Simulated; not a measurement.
**BrClF2Si: reading failed and doubtful runs**

3 inputs were typed for BrClF2Si. Each is run as it stands; the log then has to tell whether the result can be used.

Computed with an electronic-structure code, Gaussian basis. Level: the settings change from run to run.

**1. The geometry**

An earlier PBE0-D4 in a triple-zeta def2 set relaxation fixed the geometry.

SMILES `F[Si](F)(Cl)Br`, 5 atoms, charge 0, spin multiplicity 1.

Atoms are counted from 1 here; the program's logs count them from 0.

Bond lengths: F1–Si2 1.572 Å, Si2–F3 1.572 Å, Si2–Cl4 2.009 Å, Si2–Br5 2.171 Å. Angles: F1–Si2–F3 107.6°, F1–Si2–Cl4 109.1°, F1–Si2–Br5 109.4°, F3–Si2–Cl4 109.1°, F3–Si2–Br5 109.4°, Cl4–Si2–Br5 112.2°.

**2. Try 1**

File in.yaml:

```yaml
crystal:
  periodic: [false, false, false]
  atoms:
    - {symbol: F, position_ang: [1.306498, -0.989616, 0.151684]}
    - {symbol: Si, position_ang: [0.026241, -0.082368, 0.061328]}
    - {symbol: F, position_ang: [-0.678776, -0.115039, 1.465680]}
    - {symbol: Cl, position_ang: [-1.221416, -0.841401, -1.318513]}
    - {symbol: Br, position_ang: [0.617353, 1.954924, -0.401580]}
basis:
  gaussian: {orbitals: "6-31G*"}
hamiltonian: {xc: {name: M06-2X}, dispersion: d3bjatm}
output: {forces: true}
```

Command:

```
dft run in.yaml --threads 4 --pin off --events-out ev --progress --plain --max-ram 10444MiB
```

The log of the run:

```text
Error: YAML parse error: error: line 11 column 19: hamiltonian.xc: no functional is named "M06-2X"; the names, which are not case-sensitive, are SVWN5, SPW92, PBE, PBE0, PBEsol, revPBE, revPBE0, RPBE, rPW86-PBE, HSE06, wPBEh, LC-wPBE, HISS, HF, BLYP, B3LYP, B3LYP5, BHLYP, CAM-B3LYP, r2SCAN, r2SCANh, r2SCAN0, r2SCAN50, B97, wB97, wB97X, wB97X-V, B97M-V, wB97M-V, B2PLYP, B2GP-PLYP, PBE0-DH, PBE-QIDH
  --> <input>:11:19
   |
 9 | basis:
10 |   gaussian: {orbitals: "6-31G*"}
11 | hamiltonian: {xc: {name: M06-2X}, dispersion: d3bjatm}
   |                   ^ hamiltonian.xc: no functional is named "M06-2X"; the names, which are not case-sensitive, are SVWN5, SPW92, PBE, PBE0, PBEsol, revPBE, revPBE0, RPBE, rPW86-PBE, HSE06, wPBEh, LC-wPBE, HISS, HF, BLYP, B3LYP, B3LYP5, BHLYP, CAM-B3LYP, r2SCAN, r2SCANh, r2SCAN0, r2SCAN50, B97, wB97, wB97X, wB97X-V, B97M-V, wB97M-V, B2PLYP, B2GP-PLYP, PBE0-DH, PBE-QIDH
12 | output: {forces: true}
   |
```

It took 0.05 s on 4 threads of Arm Neoverse V1, shared host.

Diagnosis: The program refused the input. The method's name isn't one that the program takes here. Fix: name a functional that the program knows.

**3. Try 2**

File in.yaml:

```yaml
crystal:
  periodic: [false, false, false]
  atoms:
    - {symbol: F, position_ang: [1.248176, -0.975182, 0.120262]}
    - {symbol: Si, position_ang: [0.074578, -0.085924, 0.042870]}
    - {symbol: F, position_ang: [-0.650772, -0.084695, 1.416200]}
    - {symbol: Cl, position_ang: [-1.246719, -0.813885, -1.302124]}
    - {symbol: Br, position_ang: [0.629581, 2.012712, -0.417216]}
basis:
  gaussian: {orbitals: cc-pVDZ, nuclear_model: gaussian}
magnetization: {spin_polarized: true, initial_magnetization: 1}
hamiltonian: {xc: {name: PBEsol}}
```

Same command.

The log of the run:

```text
Error: a molecule whose nuclei and cores have a total charge of 84 cannot have a net charge of 0 together with 1 unpaired electrons
```

Run time: 0.05 s. Hardware: 4 threads of Arm Neoverse V1, shared host.

What is wrong: Refused before any calculation. The number of unpaired electrons doesn't fit the electron count. Its coordinates are also moved off the relaxed structure. Cure: make charge and initial_magnetization agree: an even electron count takes an even number of unpaired electrons.

**4. Try 3**

File in.yaml:

```yaml
crystal:
  periodic: [false, false, false]
  atoms:
    - {symbol: F, position_ang: [1.306498, -0.989616, 0.151684]}
    - {symbol: Si, position_ang: [0.026241, -0.082368, 0.061328]}
    - {symbol: F, position_ang: [-0.678776, -0.115039, 1.465680]}
    - {symbol: Cl, position_ang: [-1.221416, -0.841401, -1.318513]}
    - {symbol: Br, position_ang: [0.617353, 1.954924, -0.401580]}
basis:
  gaussian: {orbitals: def2-TZVPPP, final_grid: {core_spheres: 20, valence_spheres: 16, degree: 47}}
total_charge: 1
magnetization: {spin_polarized: true, initial_magnetization: 1}
hamiltonian: {xc: {name: BHLYP}, dispersion: d3bjatm}
output: {forces: true}
```

The command is unchanged.

The log of the run:

```text
Error: <dir> can't be read: No such file or directory (os error 2)
```

It took 0.05 s on 4 threads of Arm Neoverse V1, shared host.

What is wrong: Nothing was computed: the input was turned down at the start. Its message: «<dir> can't be read: No such file or directory (os error 2)» The basis set isn't in the library under that name. The cure: choose a basis that the program's library holds for every element. The input also asks for charge 1 and multiplicity 2, not those of the species named; set them back first.

**5. How the tries ended**

| try | level | ended | cause | time |
| --- | --- | --- | --- | --- |
| 1 | M06-2X/6-31G* | refused | the method's name isn't one that the program takes here | 0.05 s |
| 2 | PBEsol/cc-pVDZ | refused | the number of unpaired electrons doesn't fit the electron count | 0.05 s |
| 3 | BHLYP/def2-TZVPPP | refused | the basis set isn't in the library under that name | 0.05 s |

In words: 3 refused. A refusal costs next to no computing time.
